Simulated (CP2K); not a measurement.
# CH3Cl2Si (SMILES [CH2][SiH](Cl)Cl) at AM1, part 2 of 2

CP2K 2026.2. Earlier steps stand in the parts before.

### Step 3. The singlet cation, same level

qs.inp

```
&GLOBAL
 PROJECT qs
 RUN_TYPE ENERGY
 PRINT_LEVEL MEDIUM
&END GLOBAL
&FORCE_EVAL
 METHOD Quickstep
 &DFT
  CHARGE 1
  &QS
   METHOD AM1
   EPS_DEFAULT 1.0E-10
   &SE
    &COULOMB
     CUTOFF [angstrom] 50
     RC_RANGE [angstrom] 0
    &END COULOMB
    &EXCHANGE
     CUTOFF [angstrom] 50
     RC_RANGE [angstrom] 0
    &END EXCHANGE
   &END SE
  &END QS
  &POISSON
   PERIODIC NONE
   POISSON_SOLVER ANALYTIC
  &END POISSON
  &SCF
   SCF_GUESS ATOMIC
   EPS_SCF 1.0E-07
   MAX_SCF 30
   &OT
    MINIMIZER DIIS
    PRECONDITIONER FULL_SINGLE_INVERSE
   &END OT
   &OUTER_SCF
    EPS_SCF 1.0E-07
    MAX_SCF 10
   &END OUTER_SCF
  &END SCF
  &PRINT
   &MOMENTS
    PERIODIC F
    REFERENCE COM
    MAX_MOMENT 1
   &END MOMENTS
   &MO_CUBES
    NLUMO 5
    NHOMO -1
    WRITE_CUBE F
   &END MO_CUBES
   &HIRSHFELD OFF
   &END HIRSHFELD
  &END PRINT
 &END DFT
 &SUBSYS
  &CELL
   ABC 13 13.8 12.8
   PERIODIC NONE
  &END CELL
  &COORD
   C     -0.692700     0.892600     0.197500
   Si     0.466300    -0.499500    -0.003900
   Cl     1.593800    -0.235400    -1.694300
   Cl    -0.574000    -2.252500    -0.209200
   H     -1.447700     1.127200    -0.545500
   H     -0.668800     1.540600     1.067500
   H      1.384500    -0.641000     1.142000
  &END COORD
  &TOPOLOGY
   &CENTER_COORDINATES
   &END CENTER_COORDINATES
  &END TOPOLOGY
 &END SUBSYS
&END FORCE_EVAL
```

The run is started by

```sh
$ OMP_NUM_THREADS=1 cp2k.psmp qs.inp > qs.out
```

The log of the run:

```text
CP2K| version string:                                       CP2K version 2026.2
 CP2K| Input file name                                                    qs.inp

 GLOBAL| Basis set file name                                           BASIS_SET
 GLOBAL| Potential file name                                           POTENTIAL
 GLOBAL| Coordinate file name                                      __STD_INPUT__
 GLOBAL| Method name                                                        CP2K
 GLOBAL| Project name                                                         qs
 GLOBAL| Run type                                                         ENERGY
 GLOBAL| FFT library                                                       FFTW3
 GLOBAL| Diagonalization library                                       ScaLAPACK
 GLOBAL| Global print level                                               MEDIUM
 GLOBAL| Total number of message passing processes                             1
 GLOBAL| Number of threads for this process                                    1
 GLOBAL| CPU model name                                                  UNKNOWN

 CELL| Volume [angstrom^3]:                                          2296.320000
 CELL| Vector a [angstrom]:      13.000     0.000     0.000   |a| =    13.000000
 CELL| Vector b [angstrom]:       0.000    13.800     0.000   |b| =    13.800000
 CELL| Vector c [angstrom]:       0.000     0.000    12.800   |c| =    12.800000
 CELL| Angle (b,c), alpha [degree]:                                    90.000000
 CELL| Angle (a,c), beta  [degree]:                                    90.000000
 CELL| Angle (a,b), gamma [degree]:                                    90.000000
 CELL| Numerically orthorhombic:                                             YES
 CELL| Periodicity                                                          NONE

 GENERATE|  Preliminary Number of Bonds generated:                             0
 GENERATE|  Achieved consistency in connectivity generation.

                                   2008 - 2015

 SEMIEMPIRICAL|                             Coulomb Integral cutoff/taper values
 SEMIEMPIRICAL| Cutoff [a.u.]                                             94.486
 SEMIEMPIRICAL| Taper  [a.u.]                                             94.486
 SEMIEMPIRICAL| Range  [a.u.]                                              0.000

 SEMIEMPIRICAL|                            Exchange Integral cutoff/taper values
 SEMIEMPIRICAL| Cutoff [a.u.]                                             94.486
 SEMIEMPIRICAL| Taper  [a.u.]                                             94.486
 SEMIEMPIRICAL| Range  [a.u.]                                              0.000

 ATOMIC KIND INFORMATION

  1. Atomic kind: C                                     Number of atoms:       1

     Orbital Basis Set                                             Carbon_STO-6G

       Number of orbital shell sets:                                           2
       Number of orbital shells:                                               2
       Number of primitive Cartesian functions:                               12
       Number of Cartesian basis functions:                                    4
       Number of spherical basis functions:                                    4
       Norm type:                                                              2

     AE Potential information for                                         Carbon
       Gaussian exponent of the core charge distribution:               3.373250
       Electronic configuration (s p d ...):                       2   2   0   0

  2. Atomic kind: Si                                    Number of atoms:       1

     Orbital Basis Set                                            Silicon_STO-6G

       Number of orbital shell sets:                                           2
       Number of orbital shells:                                               2
       Number of primitive Cartesian functions:                               12
       Number of Cartesian basis functions:                                    4
       Number of spherical basis functions:                                    4
       Norm type:                                                              2

     AE Potential information for                                        Silicon
       Gaussian exponent of the core charge distribution:               1.623245
       Electronic configuration (s p d ...):                       2   2   0   0

  3. Atomic kind: Cl                                    Number of atoms:       2

     Orbital Basis Set                                           Chlorine_STO-6G

       Number of orbital shell sets:                                           2
       Number of orbital shells:                                               2
       Number of primitive Cartesian functions:                               12
       Number of Cartesian basis functions:                                    4
       Number of spherical basis functions:                                    4
       Norm type:                                                              2

     AE Potential information for                                       Chlorine
       Gaussian exponent of the core charge distribution:               2.040608
       Electronic configuration (s p d ...):                       2   5   0   0

  4. Atomic kind: H                                     Number of atoms:       3

     Orbital Basis Set                                           Hydrogen_STO-6G

       Number of orbital shell sets:                                           1
       Number of orbital shells:                                               1
       Number of primitive Cartesian functions:                                6
       Number of Cartesian basis functions:                                    1
       Number of spherical basis functions:                                    1
       Norm type:                                                              2

     AE Potential information for                                       Hydrogen
       Gaussian exponent of the core charge distribution:              12.500000
       Electronic configuration (s p d ...):                       1   0   0   0

 MOLECULE KIND INFORMATION

 All atoms are their own molecule, skipping detailed information

 TOTAL NUMBERS AND MAXIMUM NUMBERS

  Total number of            - Atomic kinds:                                   4
                             - Atoms:                                          7
                             - Shell sets:                                    11
                             - Shells:                                        11
                             - Primitive Cartesian functions:                 66
                             - Cartesian basis functions:                     19
                             - Spherical basis functions:                     19

  Maximum angular momentum of the orbital basis functions:                     1

 MODULE QUICKSTEP: ATOMIC COORDINATES IN ANGSTROM

   Atom Kind Element         X             Y             Z       Z(eff)     Mass
      1    1 C     6      5.734250      8.148550      6.873650   4.0000  12.0107
      2    2 Si   14      6.893250      6.756450      6.672250   4.0000  28.0855
      3    3 Cl   17      8.020750      7.020550      4.981850   7.0000  35.4530
      4    3 Cl   17      5.852950      5.003450      6.466950   7.0000  35.4530
      5    4 H     1      4.979250      8.383150      6.130650   1.0000   1.0079
      6    4 H     1      5.758150      8.796550      7.743650   1.0000   1.0079
      7    4 H     1      7.811450      6.614950      7.818150   1.0000   1.0079

 SCF PARAMETERS         Density guess:                                    ATOMIC
                        --------------------------------------------------------
                        max_scf:                                              30
                        max_scf_history:                                       0
                        max_diis:                                              4
                        --------------------------------------------------------
                        eps_scf:                                        1.00E-07
                        eps_scf_history:                                0.00E+00
                        eps_diis:                                       0.00E+00
                        eps_eigval:                                     1.00E-05
                        --------------------------------------------------------
                        level_shift [a.u.]:                             0.000000
                        --------------------------------------------------------
                        Outer loop SCF in use
                        No variables optimised in outer loop
                        eps_scf                                         1.00E-07
                        max_scf                                               10
                        No outer loop optimization
                        step_size                                       5.00E-01

 PW_GRID| Information for grid number                                          1
 PW_GRID| Cutoff [a.u.]                                                      1.0
 PW_GRID| spherical cutoff:                                                   NO
 PW_GRID|   Bounds   1             -6       5                Points:          12
 PW_GRID|   Bounds   2             -6       5                Points:          12
 PW_GRID|   Bounds   3             -6       5                Points:          12
 PW_GRID| Volume element (a.u.^3)   8.968         Volume (a.u.^3)     15496.3357
 PW_GRID| Grid span                                                    FULLSPACE

 POISSON| Solver                                                        ANALYTIC
 POISSON| Periodicity                                                       NONE

 Extrapolation method: initial_guess

 Number of electrons:                                                         24
 Number of occupied orbitals:                                                 12
 Number of molecular orbitals:                                                12

 Number of orbital functions:                                                 19
 Number of independent orbital functions:                                     19

 SCF WAVEFUNCTION OPTIMIZATION

  ----------------------------------- OT ---------------------------------------
  Minimizer      : DIIS                : direct inversion
                                         in the iterative subspace
                                         using   7 DIIS vectors
                                         safer DIIS on
  Preconditioner : FULL_SINGLE_INVERSE : inversion of
                                         H + eS - 2*(Sc)(c^T*H*c+const)(Sc)^T
  Precond_solver : DEFAULT
  stepsize       :    0.08000000                  energy_gap     :    0.08000000
  eps_taylor     :   0.10000E-15                  max_taylor     :             4
  ----------------------------------- OT ---------------------------------------

  Step     Update method      Time    Convergence         Total energy    Change
  ------------------------------------------------------------------------------
     1 OT DIIS     0.80E-01    0.0     0.41533816       -32.7465362259 -3.27E+01
     2 OT DIIS     0.80E-01    0.0     0.24773952       -34.0905630450 -1.34E+00
     3 OT DIIS     0.80E-01    0.0     0.15305383       -34.6155654425 -5.25E-01
     4 OT DIIS     0.80E-01    0.0     0.10541692       -35.1715261628 -5.56E-01
     5 OT DIIS     0.80E-01    0.0     0.09041619       -35.4274031453 -2.56E-01
     6 OT DIIS     0.80E-01    0.0     0.07946990       -35.6895041187 -2.62E-01
[... 22 lines of this table left out ...]
    29 OT DIIS     0.80E-01    0.0     0.00132644       -36.4655430632 -2.89E-04
    30 OT DIIS     0.80E-01    0.0     0.00120610       -36.4657351662 -1.92E-04

  Leaving inner SCF loop after reaching    30 steps.

  Core-core repulsion energy [eV]:                           1253.18890202054558
  Core Hamiltonian energy [eV]:                             -1584.20028419250229
  Two-electron integral energy [eV]:                        -1322.54347009606749
  Electronic energy [eV]:                                   -2245.47201924053616

  Total energy [eV]:                                         -992.28311721999046

  Atomic reference energy [eV]:                               999.80672477726148
  Heat of formation [kcal/mol]:                               173.49852568914056

  outer SCF iter =    1 RMS gradient =   0.12E-02 energy =        -36.4657351662

  ----------------------------------- OT ---------------------------------------
  Minimizer      : DIIS                : direct inversion
                                         in the iterative subspace
                                         using   7 DIIS vectors
                                         safer DIIS on
  Preconditioner : FULL_SINGLE_INVERSE : inversion of
                                         H + eS - 2*(Sc)(c^T*H*c+const)(Sc)^T
  Precond_solver : DEFAULT
  stepsize       :    0.08000000                  energy_gap     :    0.08000000
  eps_taylor     :   0.10000E-15                  max_taylor     :             4
  ----------------------------------- OT ---------------------------------------

  Step     Update method      Time    Convergence         Total energy    Change
  ------------------------------------------------------------------------------
     1 OT DIIS     0.80E-01    0.0     0.00445692       -36.4658933067 -1.58E-04
     2 OT DIIS     0.80E-01    0.0     0.00342861       -36.4662091792 -3.16E-04
     3 OT DIIS     0.80E-01    0.0     0.00216189       -36.4666197603 -4.11E-04
     4 OT DIIS     0.80E-01    0.0     0.00137177       -36.4668623908 -2.43E-04
     5 OT DIIS     0.80E-01    0.0     0.00100826       -36.4669693208 -1.07E-04
     6 OT DIIS     0.80E-01    0.0     0.00053566       -36.4670658069 -9.65E-05
[... 18 lines of this table left out ...]
    25 OT DIIS     0.80E-01    0.0     0.00000011       -36.4670999559 -1.66E-12
    26 OT DIIS     0.80E-01    0.0     0.00000008       -36.4670999559 -6.32E-13

  *** SCF run converged in    26 steps ***

  Core-core repulsion energy [eV]:                           1253.18890202054558
  Core Hamiltonian energy [eV]:                             -1583.80246820931029
  Two-electron integral energy [eV]:                        -1323.41337769379993
  Electronic energy [eV]:                                   -2245.50915705621037

  Total energy [eV]:                                         -992.32025503566456

  Atomic reference energy [eV]:                               999.80672477726148
  Heat of formation [kcal/mol]:                               172.64210724656294

  outer SCF iter =    2 RMS gradient =   0.76E-07 energy =        -36.4670999559
  outer SCF loop converged in   2 iterations or   56 steps

 POPULATION ANALYSIS

  # Atom   Element   Kind        Atomic population                    Net charge
       1      C         1                 3.941052                      0.058948
       2      Si        2                 3.060608                      0.939392
       3      Cl        3                 7.142942                     -0.142942
       4      Cl        3                 7.144467                     -0.144467
       5      H         4                 0.809412                      0.190588
       6      H         4                 0.807950                      0.192050
       7      H         4                 1.093568                     -0.093568
 # Total charge                          24.000000                      1.000000

 SE_DIPOLE| Dipole type                                             non-periodic
 SE_DIPOLE| Moment [a.u.]           1.55253862      -2.84744123      -1.59296269
 SE_DIPOLE| Moment [Debye]          3.94615919      -7.23747302      -4.04890690
 SE_DIPOLE| Derivative [a.u.]       0.00000000       0.00000000       0.00000000

 *** WARNING in qs_scf_post_se.F:140 :: Printing of MO cube files not ***
 *** implemented for Semi-Empirical method.                           ***

 ENERGY| Total FORCE_EVAL ( QS ) energy [hartree]            -36.467099955909646

 MEMORY| Estimated peak process memory [MiB]                                 141

 -------------------------------------------------------------------------------
 ----                             MULTIGRID INFO                            ----
 -------------------------------------------------------------------------------
 total grid count     :          1806              cutoff [a.u.]            1.00

 -------------------------------------------------------------------------------
 -                                                                             -
 -                                T I M I N G                                  -
 -                                                                             -
 -------------------------------------------------------------------------------
 SUBROUTINE                       CALLS  ASD         SELF TIME        TOTAL TIME
                                MAXIMUM       AVERAGE  MAXIMUM  AVERAGE  MAXIMUM
 CP2K                                 1  1.0    0.003    0.003    0.458    0.458
 qs_energies                          1  2.0    0.000    0.000    0.451    0.451
 scf_env_do_scf                       1  3.0    0.000    0.000    0.449    0.449
 scf_env_do_scf_inner_loop           56  4.0    0.004    0.004    0.438    0.438
 qs_scf_new_mos                      56  5.0    0.000    0.000    0.398    0.398
 qs_scf_loop_do_ot                   56  6.0    0.000    0.000    0.398    0.398
 ot_scf_mini                         56  7.0    0.001    0.001    0.379    0.379
 dbcsr_multiply_generic            1217 10.2    0.022    0.022    0.343    0.343
 ot_mini                             56  8.0    0.000    0.000    0.267    0.267
 qs_ot_get_derivative                56  9.0    0.000    0.000    0.226    0.226
 make_m2s                          2434 11.2    0.010    0.010    0.136    0.136
 multiply_cannon                   1217 11.2    0.066    0.066    0.104    0.104
 qs_ot_get_derivative_taylor         27 10.0    0.001    0.001    0.091    0.091
 qs_ot_get_derivative_diag           29 10.0    0.000    0.000    0.086    0.086
 qs_ot_get_p                         58  7.9    0.000    0.000    0.080    0.080
 -------------------------------------------------------------------------------

 -------------------------------------------------------------------------------
```

It took 0.65 s on 1 thread of Arm Neoverse V1, shared host.

### Step 4. What came out

This closing draws on all 2 parts.

At AM1:

```
                                          quantity           value
                    doublet CH3Cl2Si: total energy    -36.84327 Eh
                   doublet CH3Cl2Si: dipole moment          2.14 D
               doublet CH3Cl2Si: heat of formation  -63.4 kcal/mol
                      singlet cation: total energy    -36.46710 Eh
                 singlet cation: heat of formation  172.6 kcal/mol
vertical ionisation energy (to the singlet cation)       10.236 eV
```

**Reading.** The vertical ionisation energy comes to 10.24 eV (236 kcal/mol). Only the singlet of the ionised species was computed; a triplet could lie lower.
